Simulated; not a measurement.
**One shape, several levels: triplet KBr**

Wanted: a comparison of 6 runs (U-revPBE/STO-3G, U-wB97M-V/STO-3G, U-wB97X/STO-3G, UB2PLYP/STO-3G, UCAM-B3LYP/STO-3G, UPBE0/STO-3G) of triplet KBr. 

Program for the calculation: unnamed code.

44 further runs of the same task are left out: 9 that didn't finish, 35 set aside as unsound or not needed.

## Step 1: The structure to begin with

KBr: 2 atoms, total charge 0, spin state triplet. SMILES of the parent species: `[K][Br]`. The shape is that of a PBE0-D4/def2-TZVP optimisation. That shape belongs to the parent species and isn't relaxed for this state.

Bond lengths: K1–Br2 2.848 Å.

## Step 2: A single-point energy at U-revPBE/STO-3G (run 1)

molecule.yaml

```yaml
crystal:
  periodic: [false, false, false]
  atoms:
    - {symbol: K, position_ang: [1.227000, -0.459700, 0.613400]}
    - {symbol: Br, position_ang: [-1.197500, 0.399500, -0.609300]}
basis:
  gaussian:
    orbitals: STO-3G
magnetization:
  spin_polarized: true
  initial_magnetization: 2
hamiltonian:
  xc: {name: revPBE}
accuracy: high
```

Launch:

```bash
$ dft run molecule.yaml --threads 1 --pin off --max-ram 2610MiB --events-out events.jsonl --progress --plain --runs-dir runs
```

Output:

```text
Warning: RAYON_NUM_THREADS=1 ignored (pool sized by the plan → 1); use --threads N
Functional definition: revPBE
  name "revPBE"
  parameter kappa = 1.245
  parameter beta = 0.06672455060314922
  exchange = pbe_x(kappa = kappa, mu = beta*pi^2/3)
  correlation = pbe_c(beta = beta)
496 factors; integrals over basis functions are off by at most 5.8e-9 eV
mean field evaluation 1: about -85426.4974 eV, gradient 2.0e0 eV
mean field evaluation 2: about -85426.5556 eV, gradient 8.9e-1 eV
mean field evaluation 4: about -85426.5585 eV, gradient 1.5e-1 eV
mean field evaluation 8: about -85426.5586 eV, gradient 1.7e-5 eV
mean field evaluation 16: about -85426.5565 eV, gradient 3.2e-3 eV
mean field evaluation 32: about -85426.2416 eV, gradient 2.3e-1 eV
mean field -85426.55863261 eV, -3139.3681255472 hartree, gradient 5.0e-8 eV, S^2 2.000442; 6 other end points of the search recorded, 0 dependent functions left out
reference -85426.55863526 eV, -3139.3681256445 hartree; 28, 26 occupied and 3, 5 virtual orbitals, 496 factors
Total energy: -85426.55863526 eV, -3139.3681256445 hartree
```

It took 6 s on 1 thread of Arm Neoverse V2, shared host; peak memory 0.15 GiB.

## Step 3: The energy at U-wB97M-V/STO-3G (run 2)

input.yaml

```yaml
crystal:
  periodic: [false, false, false]
  atoms:
    - {symbol: K, position_ang: [1.227000, -0.459700, 0.613400]}
    - {symbol: Br, position_ang: [-1.197500, 0.399500, -0.609300]}
basis:
  gaussian: {orbitals: STO-3G}
magnetization: {spin_polarized: true, initial_magnetization: 2}
hamiltonian: {xc: {name: wB97M-V}}
accuracy: high
```

Launch:

```bash
$ dft run input.yaml --threads 1 --pin off --max-ram 2610MiB --events-out events.jsonl --progress --plain --runs-dir runs
```

Output:

```text
Warning: RAYON_NUM_THREADS=1 ignored (pool sized by the plan → 1); use --threads N
Functional definition: wB97M-V
  name "wB97M-V"
  parameter omega = 0.3/bohr
  parameter cx = 0.15
  parameter cx01 = 1.007
  parameter cx10 = 0.259
  parameter css00 = 0.443
  parameter css04 = -1.437
  parameter css10 = -4.535
  parameter css20 = -3.390
  parameter css43 = 4.278
  parameter cos00 = 1.000
  parameter cos10 = 1.358
  parameter cos20 = 2.924
  parameter cos21 = -8.812
  parameter cos60 = -1.390
  parameter cos61 = 9.142
  parameter b = 6.0
  parameter c = 0.01
  gx(w, u) = 1 - cx + cx01*u + cx10*w
  gss(w, u) = css00 + css04*u^4 + css10*w + css20*w^2 + css43*w^4*u^3
  gos(w, u) = cos00 + cos10*w + (cos20 + cos21*u)*w^2 + (cos60 + cos61*u)*w^6
  exchange = spin_sum(e_x_unif_sr(omega)*gx(b97_w, b97_u_x)) + cx*exact_x_sr(omega) + exact_x_lr(omega)
  correlation = spin_sum(e_c_pw_mod_same_spin*gss(b97_w, b97_u_same))
      + integral(e_c_pw_mod_opposite_spin*gos(b97_w_opposite, b97_u_opposite)) + vv10(b, c)
496 factors; integrals over basis functions are off by at most 5.8e-9 eV
140 factors; integrals over basis functions are off by at most 1.1e-9 eV
mean field evaluation 1: about -85440.0004 eV, gradient 2.0e0 eV
mean field evaluation 2: about -85440.0692 eV, gradient 6.1e-1 eV
mean field evaluation 4: about -85440.0912 eV, gradient 2.2e-1 eV
mean field evaluation 8: about -85440.0925 eV, gradient 8.3e-4 eV
mean field evaluation 16: about -85440.0925 eV, gradient 6.9e-8 eV
mean field -85440.09247911 eV, -3139.8654852327 hartree, gradient 8.1e-8 eV, S^2 2.000500; 1 other end points of the search recorded, 0 dependent functions left out
reference -85440.09248154 eV, -3139.8654853217 hartree; 28, 26 occupied and 3, 5 virtual orbitals, 496 factors
Total energy: -85440.09248154 eV, -3139.8654853217 hartree
```

Wall time 55 s (1 thread of Arm Neoverse V2, shared host); peak memory 0.74 GiB.

## Step 4: The energy at U-wB97X/STO-3G (run 3)

in.yaml

```yaml
basis:
  gaussian:
    orbitals: STO-3G
crystal:
  periodic: [false, false, false]
  atoms:
    - {symbol: K, position_ang: [1.227000, -0.459700, 0.613400]}
    - {symbol: Br, position_ang: [-1.197500, 0.399500, -0.609300]}
accuracy: high
magnetization:
  spin_polarized: true
  initial_magnetization: 2
hamiltonian:
  xc: {name: wB97X}
```

Launch:

```bash
$ dft run in.yaml --threads 1 --pin off --max-ram 2610MiB --events-out events.jsonl --progress --plain --runs-dir runs
```

Output:

```text
Warning: RAYON_NUM_THREADS=1 ignored (pool sized by the plan → 1); use --threads N
Functional definition: wB97X
  name "wB97X"
  parameter omega = 0.3/bohr
  parameter cx = 0.157706
  parameter cx1 = 0.726479
  parameter cx2 = 1.04760
  parameter cx3 = -5.70635
  parameter cx4 = 13.2794
  parameter css1 = -4.33879
  parameter css2 = 18.2308
  parameter css3 = -31.7430
  parameter css4 = 17.2901
  parameter cos1 = 2.37031
  parameter cos2 = -11.3995
  parameter cos3 = 6.58405
  parameter cos4 = -3.78132
  exchange = spin_sum(e_x_unif_sr(omega)*poly(b97_u_x, 1 - cx, cx1, cx2, cx3, cx4)) + cx*exact_x_sr(omega)
      + exact_x_lr(omega)
  correlation = spin_sum(e_c_pw_same_spin*poly(b97_u_same, 1, css1, css2, css3, css4))
      + integral(e_c_pw_opposite_spin*poly(b97_u_opposite, 1, cos1, cos2, cos3, cos4))
496 factors; integrals over basis functions are off by at most 5.8e-9 eV
140 factors; integrals over basis functions are off by at most 1.1e-9 eV
mean field evaluation 1: about -85437.7482 eV, gradient 2.0e0 eV
mean field evaluation 2: about -85437.8162 eV, gradient 6.0e-1 eV
mean field evaluation 4: about -85437.8397 eV, gradient 2.1e-1 eV
mean field evaluation 8: about -85437.8408 eV, gradient 8.3e-4 eV
mean field evaluation 16: about -85437.8408 eV, gradient 8.6e-8 eV
mean field -85437.84082518 eV, -3139.7827384768 hartree, gradient 6.9e-8 eV, S^2 2.000687; 1 other end points of the search recorded, 0 dependent functions left out
reference -85437.84082414 eV, -3139.7827384385 hartree; 28, 26 occupied and 3, 5 virtual orbitals, 496 factors
Total energy: -85437.84082414 eV, -3139.7827384385 hartree
```

Run time: 23 s. Hardware: 1 thread of Arm Neoverse V2, shared host; peak memory 0.59 GiB.

Runs 4 to 5 aren't shown in full; the table further down has their settings and results.

## Step 5: The energy at UPBE0/STO-3G (run 6)

input.yaml

```yaml
basis:
  gaussian: {orbitals: STO-3G}
crystal:
  periodic: [false, false, false]
  atoms:
    - {symbol: K, position_ang: [1.227000, -0.459700, 0.613400]}
    - {symbol: Br, position_ang: [-1.197500, 0.399500, -0.609300]}
magnetization: {spin_polarized: true, initial_magnetization: 2}
hamiltonian: {xc: {name: PBE0}}
accuracy: high
```

Launch:

```bash
$ dft run input.yaml --threads 1 --pin off --max-ram 2610MiB --events-out events.jsonl --progress --plain --runs-dir runs
```

Output:

```text
Warning: RAYON_NUM_THREADS=1 ignored (pool sized by the plan → 1); use --threads N
Functional definition: PBE0
  name "PBE0"
  parameter a = 0.25
  parameter kappa = 0.804
  parameter beta = 0.06672455060314922
  exchange = (1 - a)*pbe_x(kappa = kappa, mu = beta*pi^2/3) + a*exact_x
  correlation = pbe_c(beta = beta)
496 factors; integrals over basis functions are off by at most 5.8e-9 eV
mean field evaluation 1: about -85425.4757 eV, gradient 1.9e0 eV
mean field evaluation 2: about -85425.5405 eV, gradient 5.9e-1 eV
mean field evaluation 4: about -85425.5680 eV, gradient 1.7e-1 eV
mean field evaluation 8: about -85425.5684 eV, gradient 8.8e-5 eV
mean field evaluation 16: about -85425.5684 eV, gradient 4.1e-7 eV
mean field -85425.56838390 eV, -3139.3317345783 hartree, gradient 7.2e-9 eV, S^2 2.000497; 1 other end points of the search recorded, 0 dependent functions left out
reference -85425.56838550 eV, -3139.3317346370 hartree; 28, 26 occupied and 3, 5 virtual orbitals, 496 factors
Total energy: -85425.56838550 eV, -3139.3317346370 hartree
```

Wall time 3.9 s (1 thread of Arm Neoverse V2, shared host); peak memory 0.17 GiB.

## Step 6: Overview of the runs

```
run              level  frozen core orbitals   energy (Eh)   ⟨S²⟩  wall time
  1    U-revPBE/STO-3G                     –  -3139.368126  2.000        6 s
  2   U-wB97M-V/STO-3G                     –  -3139.865485  2.001       55 s
  3     U-wB97X/STO-3G                     –  -3139.782738  2.001       23 s
  4     UB2PLYP/STO-3G                    14  -3139.214567  2.001      6.9 s
  5  UCAM-B3LYP/STO-3G                     –  -3139.785990  2.000      5.1 s
  6       UPBE0/STO-3G                     –  -3139.331735  2.000      3.9 s
```

## Step 7: What came out

| quantity | value |
| --- | --- |
| run 6: total energy | -3139.33173 Eh |
| run 6: ⟨S²⟩ | 2.000 |

Totals of different functionals can't be ranked against each other. In runs 1, 2, 3, 4, 5, 6 the basis is minimal, so the values are rough. All runs together took 100 s, the longest 55 s.
